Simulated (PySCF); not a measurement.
**C₄H₁₀BN: runs on many settings**

Which settings matter for C₄H₁₀BN (`CNBC1CC1`)?

The runs use PySCF 2.14.0, with density-fitted response routines of our own; the level of theory stands in each step. All values are computed, except where a source is named. Atoms are numbered from 0 throughout.

### Step 1. The starting structure

16 atoms, charge 0, multiplicity 1; geometry from: GFN2-xTB.

Bonds of the start (Å): C0–N1 1.44, N1–B2 1.38, B2–C3 1.56, C3–C4 1.51, C4–C5 1.49, C5–C3 1.51, C0–H6 1.09, C0–H7 1.09, C0–H8 1.09, N1–H9 1.01, B2–H10 1.17, C3–H11 1.09, C4–H12 1.08, C4–H13 1.08, C5–H14 1.08, C5–H15 1.08.

### Step 2. Excited states and response: PBE0/def2-SVPD in dimethylsulfoxide

What the job is given:

```
{"job": {"kind": "uv", "xc": "PBE0", "basis": "def2-SVPD", "solvent": "dimethylsulfoxide", "nstates": 6, "ntriplets": 2, "tda": true}, "charge": 0, "multiplicity": 1}
C      2.864144    -0.256173     0.186269
N      1.522487     0.071188     0.607380
B      0.340222    -0.164079    -0.068433
C     -1.014171     0.275162     0.577489
C     -2.264033    -0.551904     0.373605
C     -2.151509     0.777873    -0.282991
H      2.823242    -0.757721    -0.777780
H      3.350317    -0.920209     0.907462
H      3.476110     0.645717     0.086052
H      1.509611     0.527145     1.509446
H      0.379668    -0.694409    -1.114608
H     -0.958716     0.753127     1.552478
H     -2.188305    -1.432803    -0.245711
H     -2.944667    -0.664467     1.205252
H     -1.998478     0.807441    -1.351117
H     -2.753522     1.593055     0.091279
```

Level: TDA PBE0/def2-SVPD, vertical, IEF-PCM dimethylsulfoxide (non-equilibrium linear response), core orbitals frozen in the response.

The run is started by

```
$ OMP_NUM_THREADS=1 python probes_run.py task.json out
```

One launch serves the whole session: the jobs run in the order shown.

Output:

```text
coarse grid: 12696 points
cycle   1  E = -237.5396306223  dE =  6.082e-01  |g| = 3.772e-01  |ddm| = 5.874e+00
cycle   2  E = -237.5394094140  dE =  2.212e-04  |g| = 3.996e-01  |ddm| = 1.454e+00
cycle   3  E = -237.5807444241  dE = -4.134e-02  |g| = 4.720e-02  |ddm| = 6.776e-01
cycle   4  E = -237.5811554386  dE = -4.110e-04  |g| = 2.107e-02  |ddm| = 9.559e-02
cycle   5  E = -237.5812483298  dE = -9.289e-05  |g| = 6.963e-03  |ddm| = 3.450e-02
cycle   6  E = -237.5812587958  dE = -1.047e-05  |g| = 1.538e-03  |ddm| = 1.104e-02
cycle   7  E = -237.5812593960  dE = -6.002e-07  |g| = 1.544e-04  |ddm| = 2.691e-03
final grid: 120752 points
cycle   8  E = -237.6128170809  dE = -4.122e-05  |g| = 8.113e-03  |ddm| = 1.457e-01
cycle   9  E = -237.6128122120  dE =  4.869e-06  |g| = 9.393e-03  |ddm| = 2.909e-02
cycle  10  E = -237.6128343596  dE = -2.215e-05  |g| = 7.011e-04  |ddm| = 1.289e-02
cycle  11  E = -237.6128344656  dE = -1.060e-07  |g| = 2.341e-04  |ddm| = 1.246e-03
cycle  12  E = -237.6128344764  dE = -1.072e-08  |g| = 7.348e-05  |ddm| = 4.192e-04
cycle  13  E = -237.6128344777  dE = -1.336e-09  |g| = 1.490e-05  |ddm| = 1.616e-04
cycle  14  E = -237.6128344778  dE = -5.718e-11  |g| = 3.425e-06  |ddm| = 3.488e-05
converged SCF energy = -237.6128344778

Static polarisability (au): isotropic 93.684, principal 81.216 85.170 114.666

Singlet excitations
state   eV       nm        f      main configurations
  1   6.8806    180.2   0.00215   H->L+1 0.93
  2   7.0536    175.8   0.55816   H->L 0.94
  3   7.2724    170.5   0.00121   H-1->L 0.84, H-3->L 0.14
  4   7.5613    164.0   0.00408   H->L+3 0.64, H->L+2 0.28
  5   7.6414    162.3   0.01459   H->L+2 0.61, H->L+3 0.32
  6   7.7851    159.3   0.00176   H-3->L 0.82, H-1->L 0.14

Triplet excitations (Tamm-Dancoff, eV): 5.5098 6.7585
```

It took 40 s on 1 thread of Arm Neoverse N1, shared host; peak memory 0.89 GiB.

Frontier orbitals and where they lie:

| orbital | eV | atoms |
| --- | --- | --- |
| HOMO−3 | -8.73 | C3 24 %, B2 21 %, H10 15 % |
| HOMO−2 | -8.67 | C3 31 %, C5 15 %, C4 15 % |
| HOMO−1 | -8.10 | C4 27 %, C5 27 %, C3 19 % |
| HOMO | -7.25 | N1 43 %, C0 11 %, C3 10 % |
| LUMO | 0.59 | B2 36 %, N1 18 %, H10 12 % |
| LUMO+1 | 0.86 | B2 45 %, C0 17 %, H7 5 % |
| LUMO+2 | 1.36 | C4 16 %, C5 16 %, H12 10 % |

With each of the 6 states as a Gaussian band of 0.4 eV half-width at 1/e, the curve within the window shown has maxima at 175 nm (ε 23,000) L/(mol cm). Beyond the last state computed it falls off for lack of states. The curve at chosen wavelengths:

(nm, ε (L/mol/cm)): (153, 273), (155, 505), (157, 893), (158, 1179), (160, 2054), (162, 3531), (164, 5836), (165, 7332), (167, 10928), (169, 14964), (171, 18762), (172, 20330), (174, 22392), (176, 22723), (178, 21339), (179, 20116), (181, 16964), (183, 13390), (185, 9935), (186, 8373), (188, 5705), (190, 3690), (192, 2273), (193, 1754), (195, 1011), (197, 559)

Ground-state properties from the same run:

| property | computed |
| --- | --- |
| dipole moment (D) | 2.16 |
| polarisability (Å³) | 13.88 |
| HOMO–LUMO gap (eV) | 7.84 |
| −ε(HOMO) (eV) | 7.25 |

### Step 3. Excited states and response: wB97X-D/6-31++G**

The job, as its differences from that of step 2:

```diff
@@ -1,2 +1,2 @@
-{"job": {"kind": "uv", "xc": "PBE0", "basis": "def2-SVPD", "solvent": "dimethylsulfoxide", "nstates": 6, "ntriplets": 2, "tda": true}, "charge": 0, "multiplicity": 1}
+{"job": {"kind": "uv", "xc": "wB97X-D", "basis": "6-31++G**", "nstates": 1, "ntriplets": 2, "tda": false, "scf": {"aux": "def2-qzvpp-jkfit", "conv": 1e-11}}, "charge": 0, "multiplicity": 1}
 C      2.864144    -0.256173     0.186269
```

Method: TDDFT wB97X-D/6-31++G**, vertical, gas phase, core orbitals frozen in the response.

Output:

```text
final grid: 120752 points
cycle   1  E = -237.9639819694  dE =  9.301e-01  |g| = 3.263e-01  |ddm| = 3.918e+00
cycle   2  E = -237.9824564571  dE = -1.847e-02  |g| = 2.383e-01  |ddm| = 1.498e+00
cycle   3  E = -237.9950344563  dE = -1.258e-02  |g| = 4.488e-02  |ddm| = 4.055e-01
cycle   4  E = -237.9954747541  dE = -4.403e-04  |g| = 1.885e-02  |ddm| = 9.589e-02
cycle   5  E = -237.9955570833  dE = -8.233e-05  |g| = 3.822e-03  |ddm| = 4.527e-02
cycle   6  E = -237.9955611480  dE = -4.065e-06  |g| = 1.055e-03  |ddm| = 9.069e-03
cycle   7  E = -237.9955615114  dE = -3.634e-07  |g| = 2.175e-04  |ddm| = 3.107e-03
cycle   8  E = -237.9955615356  dE = -2.424e-08  |g| = 6.591e-05  |ddm| = 1.359e-03
cycle   9  E = -237.9955615376  dE = -1.926e-09  |g| = 2.757e-05  |ddm| = 3.637e-04
cycle  10  E = -237.9955615379  dE = -3.033e-10  |g| = 4.795e-06  |ddm| = 1.663e-04
cycle  11  E = -237.9955615379  dE = -1.381e-11  |g| = 1.273e-06  |ddm| = 3.775e-05
cycle  12  E = -237.9955615379  dE = -1.251e-12  |g| = 3.809e-07  |ddm| = 8.585e-06
converged SCF energy = -237.9955615379

Static polarisability (au): isotropic 68.016, principal 57.363 59.943 86.742

Singlet excitations
state   eV       nm        f      main configurations
  1   6.4719    191.6   0.00039   H->L 0.71

Triplet excitations (Tamm-Dancoff, eV): 5.9231 6.3866
```

Wall time 36 s (1 thread of Arm Neoverse N1, shared host); peak memory 0.77 GiB.

In short: HOMO -9.08 eV, LUMO 1.16 eV; lowest singlet 6.47 eV.

### Step 4. Spin-spin couplings: PBE0/cc-pVDZ

The job, as its differences from that of step 3:

```diff
@@ -1,2 +1,2 @@
-{"job": {"kind": "uv", "xc": "wB97X-D", "basis": "6-31++G**", "nstates": 1, "ntriplets": 2, "tda": false, "scf": {"aux": "def2-qzvpp-jkfit", "conv": 1e-11}}, "charge": 0, "multiplicity": 1}
+{"job": {"kind": "j", "xc": "PBE0", "basis": "cc-pVDZ", "grid": 4}, "charge": 0, "multiplicity": 1}
 C      2.864144    -0.256173     0.186269
```

With the program's defaults for keys left out, this is: PBE0/cc-pVDZ indirect spin-spin coupling, non-relativistic, gas phase.

Output:

```text
coarse grid: 12696 points
cycle   1  E = -237.7166265983  dE =  7.116e-01  |g| = 3.990e-01  |ddm| = 7.265e+00
cycle   2  E = -237.7160036463  dE =  6.230e-04  |g| = 4.226e-01  |ddm| = 1.676e+00
cycle   3  E = -237.7626356436  dE = -4.663e-02  |g| = 4.525e-02  |ddm| = 7.793e-01
cycle   4  E = -237.7630325908  dE = -3.969e-04  |g| = 1.998e-02  |ddm| = 9.183e-02
cycle   5  E = -237.7631188558  dE = -8.626e-05  |g| = 6.612e-03  |ddm| = 3.621e-02
cycle   6  E = -237.7631280227  dE = -9.167e-06  |g| = 1.797e-03  |ddm| = 1.057e-02
final grid: 327496 points
cycle   7  E = -237.7741168396  dE = -2.893e-05  |g| = 9.282e-03  |ddm| = 6.393e-02
cycle   8  E = -237.7741097394  dE =  7.100e-06  |g| = 1.078e-02  |ddm| = 3.474e-02
cycle   9  E = -237.7741401485  dE = -3.041e-05  |g| = 5.211e-04  |ddm| = 1.818e-02
cycle  10  E = -237.7741402156  dE = -6.708e-08  |g| = 1.584e-04  |ddm| = 1.210e-03
cycle  11  E = -237.7741402212  dE = -5.556e-09  |g| = 6.303e-05  |ddm| = 2.983e-04
cycle  12  E = -237.7741402220  dE = -8.536e-10  |g| = 1.626e-05  |ddm| = 1.039e-04
converged SCF energy = -237.7741402220

Indirect spin-spin couplings (Hz)
  i      j    bonds     total        FC       PSO       DSO        SD
  0 C    1 N    1    -17.335   -16.583    -0.106    -0.076    -0.569
  0 C    2 B    2      1.250     1.503    -0.165    -0.094     0.005
  0 C    3 C    3      5.443     5.495     0.001    -0.053         -
  0 C    4 C    4     -0.190    -0.177     0.034    -0.046         -
  0 C    5 C    4     -0.189    -0.176     0.034    -0.046         -
  0 C    6 H    1    134.921   133.842     0.401     0.677         -
  0 C    7 H    1    132.710   131.531     0.522     0.657         -
  0 C    8 H    1    132.818   131.640     0.521     0.657         -
  0 C    9 H    2      1.352     1.421     0.418    -0.486         -
  0 C   10 H    3      5.047     5.110    -0.024    -0.039         -
  0 C   11 H    4     -0.324    -0.242     0.147    -0.229         -
  1 N    2 B    1    -29.918   -32.093     2.679    -0.098    -0.406
  1 N    3 C    2     -2.499    -2.574     0.094    -0.013    -0.006
  1 N    4 C    3     -1.012    -1.081     0.015     0.018     0.037
  1 N    5 C    3     -1.011    -1.081     0.016     0.018     0.037
  1 N    6 H    2      0.217     0.332    -0.173     0.084    -0.025
  1 N    7 H    2      0.809     0.910    -0.195     0.101    -0.008
  1 N    8 H    2      0.816     0.917    -0.196     0.102    -0.007
  1 N    9 H    1    -77.097   -74.240    -2.345    -0.376    -0.136
  1 N   10 H    2     -1.701    -2.266     0.513     0.061    -0.008
  1 N   11 H    3     -1.503    -1.600     0.099    -0.043     0.041
  2 B    3 C    1     68.080    68.938    -1.484     0.287     0.338
  2 B    4 C    2     -1.010    -0.886    -0.127     0.000     0.004
  2 B    5 C    2     -0.989    -0.865    -0.127    -0.001     0.004
  2 B    6 H    3      3.727     3.979    -0.257     0.047    -0.041
  2 B    7 H    3      3.243     3.508     0.287    -0.535    -0.017
  2 B    8 H    3      3.067     3.331     0.277    -0.523    -0.018
  2 B    9 H    2      2.587     4.098    -0.579    -0.814    -0.118
  2 B   10 H    1    111.527   111.354    -1.367     1.084     0.456
  2 B   11 H    2     -0.144     0.273    -0.212    -0.222     0.018
  2 B   12 H    3      4.383     4.401    -0.183     0.161     0.003
  2 B   13 H    3      2.742     2.915     0.281    -0.442    -0.011
  2 B   14 H    3      4.349     4.365    -0.180     0.159     0.004
  2 B   15 H    3      2.743     2.915     0.282    -0.443    -0.011
  3 C    4 C    1     21.997    22.403    -0.601     0.195         -
  3 C    5 C    1     22.069    22.475    -0.601     0.195         -
  3 C    6 H    4     -0.333    -0.276     0.098    -0.154         -
  3 C    7 H    4     -0.594    -0.531     0.123    -0.186         -
  3 C    8 H    4     -0.637    -0.574     0.122    -0.185         -
  3 C    9 H    3      3.827     3.892    -0.228     0.163         -
  3 C   10 H    2      5.160     5.413    -0.211    -0.043         -
  3 C   11 H    1    143.831   141.979     0.835     1.018         -
  3 C   12 H    2     -0.009    -0.095     0.371    -0.285         -
  3 C   13 H    2     -1.175    -1.197     0.333    -0.312         -
  3 C   14 H    2     -0.018    -0.102     0.370    -0.285         -
  3 C   15 H    2     -1.187    -1.208     0.333    -0.312         -
  4 C    5 C    1     27.768    28.731    -1.140     0.176         -
  4 C    7 H    5      0.562     0.607     0.103    -0.148         -
  4 C    8 H    5      0.278     0.344     0.140    -0.206         -
  4 C    9 H    4     -0.454    -0.370     0.105    -0.189         -
  4 C   10 H    3      1.182     1.130     0.058    -0.005         -
  4 C   11 H    2     -1.731    -1.780     0.303    -0.254         -
  4 C   12 H    1    160.070   158.727     0.513     0.831         -
  4 C   13 H    1    161.462   160.088     0.560     0.814         -
  4 C   14 H    2     -1.394    -1.318     0.287    -0.364         -
  4 C   15 H    2     -1.309    -1.205     0.278    -0.382         -
  5 C    7 H    5      0.258     0.325     0.140    -0.206         -
  5 C    8 H    5      0.587     0.631     0.101    -0.146         -
  5 C    9 H    4     -0.457    -0.373     0.104    -0.187         -
  5 C   10 H    3      1.125     1.074     0.060    -0.009         -
  5 C   11 H    2     -1.734    -1.783     0.302    -0.253         -
  5 C   12 H    2     -1.402    -1.325     0.286    -0.363         -
  5 C   13 H    2     -1.304    -1.199     0.279    -0.383         -
  5 C   14 H    1    160.059   158.714     0.513     0.831         -
  5 C   15 H    1    161.470   160.096     0.560     0.815         -
  6 H    7 H    2    -11.593   -10.979     2.074    -2.689         -
  6 H    8 H    2    -11.610   -11.000     2.070    -2.681         -
  6 H    9 H    3      8.667     9.819     2.633    -3.785         -
  6 H   11 H    5     -0.342    -0.007     0.714    -1.049         -
  6 H   13 H    6     -0.213     0.011     0.507    -0.731         -
  6 H   15 H    6     -0.212     0.014     0.513    -0.739         -
  7 H    8 H    2    -10.076    -9.506     2.115    -2.686         -
  7 H    9 H    3      1.454     1.645     0.721    -0.913         -
  7 H   10 H    4     -1.083    -0.712     0.758    -1.129         -
  7 H   11 H    5     -0.174     0.012     0.462    -0.648         -
  7 H   12 H    6     -0.203    -0.071     0.286    -0.418         -
  7 H   14 H    6     -0.239    -0.019     0.512    -0.732         -
  7 H   15 H    6     -0.232     0.010     0.573    -0.815         -
  8 H    9 H    3      1.243     1.459     0.762    -0.978         -
  8 H   10 H    4     -1.105    -0.746     0.732    -1.090         -
  8 H   11 H    5     -0.174     0.016     0.469    -0.658         -
  8 H   12 H    6     -0.242    -0.024     0.507    -0.725         -
  8 H   13 H    6     -0.230     0.013     0.575    -0.818         -
  8 H   14 H    6     -0.202    -0.075     0.275    -0.402         -
  9 H   10 H    3      7.705     9.075     1.736    -3.106         -
  9 H   11 H    4      0.429    -0.142    -1.296     1.867         -
  9 H   12 H    5     -0.260     0.052     0.659    -0.971         -
  9 H   13 H    5     -0.236    -0.056     0.395    -0.575         -
  9 H   14 H    5     -0.256     0.054     0.653    -0.963         -
  9 H   15 H    5     -0.234    -0.055     0.391    -0.570         -
 10 H   11 H    3      3.408     4.288     1.230    -2.110         -
 10 H   12 H    4      0.213    -0.134    -0.609     0.956         -
 10 H   13 H    4     -0.695    -0.276     0.975    -1.394         -
 10 H   14 H    4      0.213    -0.126    -0.593     0.932         -
 10 H   15 H    4     -0.702    -0.281     0.980    -1.401         -
 11 H   12 H    3      3.187     4.047     1.876    -2.736         -
 11 H   13 H    3      6.324     6.248     0.205    -0.130         -
 11 H   14 H    3      3.180     4.039     1.875    -2.734         -
 11 H   15 H    3      6.353     6.275     0.202    -0.124         -
 12 H   13 H    2     -5.240    -4.534     2.281    -2.987         -
 12 H   14 H    3      5.400     5.419     0.367    -0.386         -
 12 H   15 H    3      2.464     3.384     1.930    -2.850         -
 13 H   14 H    3      2.449     3.369     1.930    -2.850         -
 13 H   15 H    3      5.294     5.366     0.446    -0.517         -
 14 H   15 H    2     -5.226    -4.518     2.284    -2.991         -
```

Wall time 51 s (1 thread of Arm Neoverse N1, shared host); peak memory 0.73 GiB.

This basis has no tight s functions, so the Fermi-contact terms are rough.

A choice of the couplings up to four bonds, sorted by the number of bonds, with means over like pairs; isotopes 11B, 13C, 1H, 15N:

| pair | bonds | J (Hz) | Fermi contact (Hz) | dihedral (°) |
| --- | --- | --- | --- | --- |
| C4–H13 | 1 | 161.5 | 160.1 | – |
| C4–H12 | 1 | 160.1 | 158.7 | – |
| C3–H11 | 1 | 143.8 | 142.0 | – |
| C0–H6 | 1 | 133.5 | 132.3 | – |
| B2–H10 | 1 | 111.5 | 111.4 | – |
| N1–H9 | 1 | -77.1 | -74.2 | – |
| B2–C3 | 1 | 68.1 | 68.9 | – |
| N1–B2 | 1 | -29.9 | -32.1 | – |
| C4–C5 | 1 | 27.8 | 28.7 | – |
| H6–H7 | 2 | -11.1 | -10.5 | – |
| H12–H13 | 2 | -5.2 | -4.5 | – |
| C3–H10 | 2 | 5.2 | 5.4 | – |
| B2–H9 | 2 | 2.6 | 4.1 | – |
| N1–C3 | 2 | -2.5 | -2.6 | – |
| C4–H11 | 2 | -1.7 | -1.8 | – |
| N1–H10 | 2 | -1.7 | -2.3 | – |
| C4–H14 | 2 | -1.4 | -1.3 | – |
| C0–H9 | 2 | 1.4 | 1.4 | – |
| H9–H10 | 3 | 7.7 | 9.1 | 180 |
| H11–H13 | 3 | 6.3 | 6.3 | -4 |
| C0–C3 | 3 | 5.4 | 5.5 | 180 |
| H12–H14 | 3 | 5.4 | 5.4 | 0 |
| H13–H15 | 3 | 5.3 | 5.4 | 0 |
| C0–H10 | 3 | 5.0 | 5.1 | 0 |
| B2–H12 | 3 | 4.4 | 4.4 | -1 |
| C3–H9 | 3 | 3.8 | 3.9 | 0 |
| H6–H9 | 3 | 3.8 | 4.3 | – |

The spin-dipole term was solved for some atoms only; pairs without it lack that part.

Quadrupole couplings from the field gradients of the same density:

| atom | isotope | eQq/h (MHz) | η |
| --- | --- | --- | --- |
| B2 | 11B | 3.260 | 0.16 |
| N1 | 14N | -3.103 | 0.71 |

(Part 1 of 2 ends here.)
